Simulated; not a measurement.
# C2H2AlCl: molecular dynamics, part 2 of 2

Purpose: to follow the molecule's vibrations and see whether its bonds hold. The start is relaxed first. Runs: 100 steps of 1 fs at constant energy, with velocities drawn for 1000 K; 100 steps of 3 fs under a Langevin thermostat at 2000 K; 100 steps of 2 fs under a Langevin thermostat at 2000 K. SMILES of the start: Cl[C]1=[CH][AlH]1.

UKS B3LYP/STO-3G. Earlier steps stand in the parts before.

## (10) Frames from the trajectory

Positions (Å) and forces (eV/Å):

```xyz
6
time_fs=36.0 T=6526 dE=4.3116
Cl   -0.536   -2.574   -0.320   -0.287   -0.255    0.036
C    -0.337   -0.790   -0.022    0.873    1.110   -0.173
C     0.757    0.044   -0.049    2.936   -0.881   -1.704
Al   -0.835    0.998    0.091    1.707   -2.370    0.017
H     2.594   -0.218   -0.652   -4.114    0.375    1.506
H    -0.949    2.375    0.384   -1.114    2.020    0.319
6
time_fs=75.0 T=1684 dE=6.8417
Cl   -0.322   -2.680   -0.308    0.433    1.511    0.094
C     0.202   -0.920   -0.090    1.166    1.076    0.963
C     0.941    0.126    0.234   -3.607   -1.750   -0.888
Al   -1.199    0.964    0.095    1.356   -0.485    0.378
H     3.939   -0.916   -2.364    0.001    0.000   -0.001
H    -2.028    1.164    1.432    0.651   -0.351   -0.545
6
time_fs=114.0 T=1410 dE=7.5842
Cl   -0.350   -2.789   -0.242    1.689    2.639    1.782
C     0.504   -1.050    0.643   -1.797   -2.834   -2.413
C     0.566    0.150    0.262   -1.350    0.946    0.394
Al   -1.097    1.247   -0.037    0.277   -1.580    0.458
H     3.999   -0.382   -2.327    0.001    0.000    0.000
H    -2.475    0.463    0.298    1.181    0.828   -0.221
6
time_fs=150.0 T=944 dE=6.4742
Cl   -0.102   -2.659   -0.432   -0.273   -3.259   -1.163
C     0.442   -1.284    0.342   -0.174    3.524    0.726
C     0.279   -0.074    0.554   -0.330   -0.198    0.089
Al   -1.319    0.978    0.107   -0.203   -1.147    0.091
H     5.288   -1.475   -0.753    0.000    0.000    0.000
H    -2.492   -0.122   -0.154    0.979    1.081    0.257
6
time_fs=186.0 T=751 dE=6.5910
Cl    0.086   -2.888   -0.618    0.318    2.458    0.954
C     0.225   -1.112    0.034   -0.504   -1.713   -0.839
C     0.434    0.067    0.455   -1.584   -0.371   -0.471
Al   -1.433    0.900    0.046    2.833    0.783    0.584
H     5.600   -1.228   -1.517    0.000    0.000    0.000
H    -2.754    0.336   -0.265   -1.063   -1.158   -0.228
6
time_fs=225.0 T=3387 dE=6.2306
Cl    0.199   -3.008   -0.555    0.796    0.925    0.437
C     0.393   -1.276   -0.107   -1.705   -0.198   -1.113
C    -0.108   -0.130   -0.201    2.919   -2.787   -0.082
Al   -1.424    0.903    0.417   -2.844    3.311   -1.224
H     7.215   -2.847   -1.323    0.000    0.000    0.000
H    -2.101    1.782   -0.874    0.834   -1.250    1.982
6
time_fs=264.0 T=1148 dE=6.1008
Cl    0.163   -3.290   -0.454   -1.164    3.504   -0.162
C    -0.376   -1.440   -0.461    2.184   -6.694   -0.525
C    -0.498   -0.259   -0.248    0.823    0.769   -0.761
Al   -1.559    0.942    0.500   -2.037    3.060    1.446
H     6.451   -2.689    0.408    0.000    0.000    0.000
H    -1.692    2.403   -0.025    0.194   -0.639    0.002
6
time_fs=300.0 T=1925 dE=6.1956
Cl    0.103   -3.361   -0.239   -0.669    2.521    0.501
C    -0.400   -1.579    0.053    1.273   -5.243   -0.337
C    -0.607   -0.428   -0.304    0.914   -1.121   -1.740
Al   -1.229    1.016    0.419   -1.509    5.730    0.606
H     4.814   -1.477   -0.160    0.000    0.000    0.000
H    -1.214    2.461   -0.390   -0.010   -1.887    0.970
```

On run 2: Against a set 2000 K the second half averages 1921 K with a spread of 680 K. A step of 3 fs is long for atoms as light as 1 u, and this run prints no conserved energy by which to check it. The bonding pattern changes, first at 36.0 fs: C3–H5 breaks. By that distance rule the pieces at the end are C2HAlCl + H; a long dative bond can count as broken.

## (11) Run 3

100 steps of 2 fs under a Langevin thermostat at 2000 K, from the relaxed start.

input.yaml reads:

```yaml
crystal:
  periodic: [false, false, false]
  atoms:
    - { symbol: Cl, position_ang: [-0.702575, -2.465072, 0.106425] }
    - { symbol: C, position_ang: [-0.32686, -0.67654, -0.002453] }
    - { symbol: C, position_ang: [0.872555, -0.033222, 0.147642] }
    - { symbol: Al, position_ang: [-0.502753, 1.107493, -0.20632] }
    - { symbol: H, position_ang: [1.885756, -0.407273, 0.361922] }
    - { symbol: H, position_ang: [-1.184022, 2.410615, -0.453416] }
magnetization:
  spin_polarized: true
basis:
  gaussian: { orbitals: STO-3G }
hamiltonian:
  xc: b3lyp
md:
  timestep: 2.0
  n_steps: 100
  ensemble: nvt_langevin
  temperature: 2000.0
  initial_velocities: maxwell_boltzmann
  seed: 569497
  friction: 0.01
```

Run with:

```sh
$ dft run input.yaml --threads 1 --pin off --max-ram 2048MiB --backend cpu --events-out ev --progress --plain --runs-dir out
```

Standard output, shortened:

```text
Warning: RAYON_NUM_THREADS=1 ignored (pool sized by the plan → 1); use --threads N
[...]
Functional definition: B3LYP
[...]
400 factors; integrals over basis functions are off by at most 1.4e-5 eV
[...]
mean field -20982.31594292 eV, -771.0858885779 hartree, gradient 5.4e-5 eV, S^2 0.000000; 0 other end points of the search recorded, 0 dependent functions left out
[...]
reference -20982.31611700 eV, -771.0858949751 hartree; 22, 22 occupied and 8, 8 virtual orbitals, 400 factors
md step     0: t =     0.00 fs  T =  1666.7 K  F+E_penalty+E_count = -20982.31594292 eV  E_kin = 1.292600 eV  (24 SCF iters)
[...]
md step    12: t =    24.00 fs  T =   545.3 K  F+E_penalty+E_count = -20981.80646544 eV  E_kin = 0.422907 eV  (28 SCF iters)
[...]
md step    24: t =    48.00 fs  T =  1068.1 K  F+E_penalty+E_count = -20981.70132988 eV  E_kin = 0.828360 eV  (28 SCF iters)
[...]
md step    36: t =    72.00 fs  T =  2010.0 K  F+E_penalty+E_count = -20981.57347145 eV  E_kin = 1.558851 eV  (28 SCF iters)
[...]
md step    48: t =    96.00 fs  T =  2156.8 K  F+E_penalty+E_count = -20981.70331709 eV  E_kin = 1.672756 eV  (28 SCF iters)
md step    49: t =    98.00 fs  T =  2098.2 K  F+E_penalty+E_count = -20981.69050993 eV  E_kin = 1.627262 eV  (28 SCF iters)
```

## (12) More of the same log: dynamics from the start

The log, continued, shortened:

```text
md step    50: t =   100.00 fs  T =  2125.2 K  F+E_penalty+E_count = -20981.68190359 eV  E_kin = 1.648235 eV  (27 SCF iters)
[...]
md step    62: t =   124.00 fs  T =  2797.9 K  F+E_penalty+E_count = -20981.94334751 eV  E_kin = 2.169933 eV  (27 SCF iters)
[...]
md step    74: t =   148.00 fs  T =  2182.6 K  F+E_penalty+E_count = -20981.50049050 eV  E_kin = 1.692748 eV  (27 SCF iters)
[...]
md step    86: t =   172.00 fs  T =  1979.8 K  F+E_penalty+E_count = -20981.39976520 eV  E_kin = 1.535470 eV  (28 SCF iters)
[...]
md step    98: t =   196.00 fs  T =  1805.9 K  F+E_penalty+E_count = -20980.97808216 eV  E_kin = 1.400599 eV  (28 SCF iters)
[...]
md step    99: t =   198.00 fs  T =  1907.2 K  F+E_penalty+E_count = -20981.10771693 eV  E_kin = 1.479156 eV  (28 SCF iters)
[...]
md step   100: t =   200.00 fs  T =  1717.7 K  F+E_penalty+E_count = -20980.94184022 eV  E_kin = 1.332146 eV  (27 SCF iters)
Total energy: -20980.94201724 eV, -771.0353977402 hartree
Atom 0 at    -1.274332    -1.443764    -0.888424 Å, force     1.133920     0.553483     1.415926 eV/Å
Atom 1 at     0.353617    -0.433130    -0.364778 Å, force    -1.594440     0.112146    -1.129394 eV/Å
Atom 2 at     0.789299     0.533351     0.511385 Å, force     1.761176    -2.605676    -5.343107 eV/Å
Atom 3 at     1.666917     0.470745    -1.184708 Å, force    -0.652018     1.017739    -0.106368 eV/Å
Atom 4 at     0.881308     0.855408     1.467423 Å, force    -0.954673     1.410299     4.202730 eV/Å
Atom 5 at     2.051736     1.132555    -2.518474 Å, force     0.306035    -0.487991     0.960212 eV/Å
Dipole moment:     1.065959     0.509607    -0.021317 e Å
```

It took 2.6 min on 1 thread of an Arm CPU, shared host; peak memory 0.11 GiB.

## (13) What the atoms did

The trajectory, every 8 steps (energies from step 0):

| time (fs) | T (K) | potential energy change (meV/atom) |
| --- | --- | --- |
| 0.0 | 1667 | 0.0 |
| 16.0 | 469 | 118.8 |
| 32.0 | 902 | 77.6 |
| 48.0 | 1068 | 102.4 |
| 64.0 | 1965 | 85.9 |
| 80.0 | 1777 | 179.9 |
| 96.0 | 2157 | 102.1 |
| 112.0 | 2042 | 166.4 |
| 128.0 | 2789 | 99.4 |
| 144.0 | 2150 | 147.7 |
| 160.0 | 2580 | 156.6 |
| 176.0 | 2416 | 122.8 |
| 192.0 | 2217 | 162.3 |
| 200.0 | 1718 | 229.0 |

time (fs), T (K) and a bar:
```
      0.0       1667 ###############
      8.0        848 #####
     18.0        562 ##
     26.0        397 
     34.0        997 #######
     44.0       1101 ########
     52.0       1284 ###########
     60.0       1402 ############
     70.0       2397 ########################
     78.0       2154 #####################
     86.0       1762 ################
     96.0       2157 #####################
    104.0       1816 #################
    114.0       2152 #####################
    122.0       2889 ##############################
    130.0       2407 ########################
    140.0       2269 #######################
    148.0       2183 #####################
    156.0       2857 ##############################
    166.0       1920 ##################
    174.0       2171 #####################
    182.0       2393 ########################
    192.0       2217 ######################
    200.0       1718 ################
```

## (14) Frames from the trajectory

Extended XYZ, with forces in eV/Å:

```xyz
6
time_fs=24.0 T=545 dE=0.5095
Cl   -0.679   -2.544    0.175    0.016    0.444   -0.416
C    -0.371   -0.727   -0.130   -0.405    1.407    0.501
C     0.702   -0.098    0.424    1.743   -0.341    0.628
Al   -0.357    1.215   -0.156   -1.959   -1.359   -0.816
H     1.595   -0.428    0.984   -0.168   -0.037   -0.039
H    -1.409    2.268   -0.478    0.773   -0.115    0.142
6
time_fs=50.0 T=1095 dE=0.7619
Cl   -0.794   -2.481    0.200   -0.934   -0.109   -0.130
C    -0.446   -0.678    0.199   -0.124   -1.018   -0.491
C     0.767   -0.240    0.587    2.745   -1.425    2.109
Al   -0.248    1.083   -0.141    1.306    1.376    0.104
H     1.603   -0.935    1.100   -1.890    1.969   -1.442
H     0.186    2.545   -0.398   -1.103   -0.794   -0.150
6
time_fs=76.0 T=2029 dE=0.9622
Cl   -1.126   -2.325    0.067   -0.287   -1.124    0.416
C    -0.284   -0.750    0.226    1.697    1.267   -0.244
C     0.955   -0.376    0.714   -1.183    1.568   -0.024
Al    0.009    1.018   -0.234   -0.639   -1.994    0.194
H     1.789   -0.701    1.413   -0.809   -0.094   -0.996
H    -1.039    1.695   -1.151    1.221    0.376    0.654
6
time_fs=100.0 T=2125 dE=0.6340
Cl   -1.367   -2.247   -0.062    1.185    0.564   -0.218
C    -0.076   -0.851   -0.157   -0.280    0.941    1.519
C     0.907   -0.383    0.734   -1.589   -1.397   -2.409
Al    0.271    0.911   -0.416    0.886    1.287    0.864
H     1.381   -0.954    1.520    0.343   -0.195    0.921
H     0.531    2.449   -0.342   -0.544   -1.199   -0.677
6
time_fs=124.0 T=2798 dE=0.3726
Cl   -1.458   -2.048   -0.209    0.546    0.209   -0.403
C    -0.110   -0.772   -0.414   -2.324   -0.496   -0.645
C     0.791   -0.494    0.536    1.386   -0.909    3.443
Al    0.682    0.837   -0.646    0.455    0.900   -2.365
H     0.957   -1.008    1.534    0.120    0.639   -1.070
H     1.012    1.873   -1.737   -0.183   -0.343    1.040
6
time_fs=150.0 T=2417 dE=0.7608
Cl   -1.429   -1.764   -0.400   -0.325    0.994   -0.545
C    -0.153   -0.383   -0.557   -2.057   -3.091   -0.823
C     0.835   -0.472    0.345    0.481    0.738    2.388
Al    1.150    0.735   -0.972    0.337    2.172   -0.244
H     0.682   -1.000    1.328    1.190    0.081   -0.836
H     1.369    2.149   -1.517    0.374   -0.895    0.059
6
time_fs=176.0 T=2416 dE=0.7365
Cl   -1.369   -1.563   -0.649   -0.060    0.602    0.639
C    -0.090   -0.221   -0.403    1.641   -0.340   -1.507
C     0.903    0.045    0.510   -0.505    0.537    1.829
Al    1.370    0.620   -1.189    0.444   -1.136    0.666
H     1.050   -0.171    1.636   -0.329   -0.138   -1.776
H     2.725    0.637   -1.939   -1.190    0.474    0.149
6
time_fs=200.0 T=1718 dE=1.3741
Cl   -1.274   -1.444   -0.888    1.134    0.553    1.416
C     0.354   -0.433   -0.365   -1.594    0.112   -1.129
C     0.789    0.533    0.511    1.761   -2.606   -5.343
Al    1.667    0.471   -1.185   -0.652    1.018   -0.106
H     0.881    0.855    1.467   -0.955    1.410    4.203
H     2.052    1.133   -2.518    0.306   -0.488    0.960
```

Reading of run 3. Against a set 2000 K the second half averages 2272 K with a spread of 384 K. A step of 2 fs is long for atoms as light as 1 u, and this run prints no conserved energy by which to check it. The bonding pattern survives the run.

## (15) Summary of results

This closing draws on all 2 parts.

| quantity | value |
| --- | --- |
| relaxation of the start | 5 moves, 0.874 eV lower |
| run 1: length | 100 steps of 1 fs |
| run 1: temperature, first and last step | 1000 and 222 K |
| run 1: temperature, second half | mean 497 K, from 115 to 903 K |
| run 1: potential energy, second half | +44 meV/atom from this run's first step |
| run 1: largest change of the total energy | 1.24 meV/atom |
| run 1: bonds formed or broken | 0 |
| run 2: length | 100 steps of 3 fs |
| run 2: temperature, first and last step | 1667 and 1925 K |
| run 2: temperature, second half | mean 1921 K, from 751 to 3387 K |
| run 2: potential energy, second half | +1045 meV/atom from this run's first step |
| run 2: bonds formed or broken | 2 |
| run 2: pieces by a distance rule, start and end | C2H2AlCl → C2HAlCl + H |
| run 3: length | 100 steps of 2 fs |
| run 3: temperature, first and last step | 1667 and 1718 K |
| run 3: temperature, second half | mean 2272 K, from 1497 to 3184 K |
| run 3: potential energy, second half | +142 meV/atom from this run's first step |
| run 3: bonds formed or broken | 0 |

Mean temperatures of the second halves: 497 K, 1921 K, 2272 K. Bonds changed in run 2. Averages from a run of 200 fs with 6 atoms are rough. The nuclei move classically, without zero-point motion, which matters most for hydrogen. In so small a basis the energies are only a sketch.
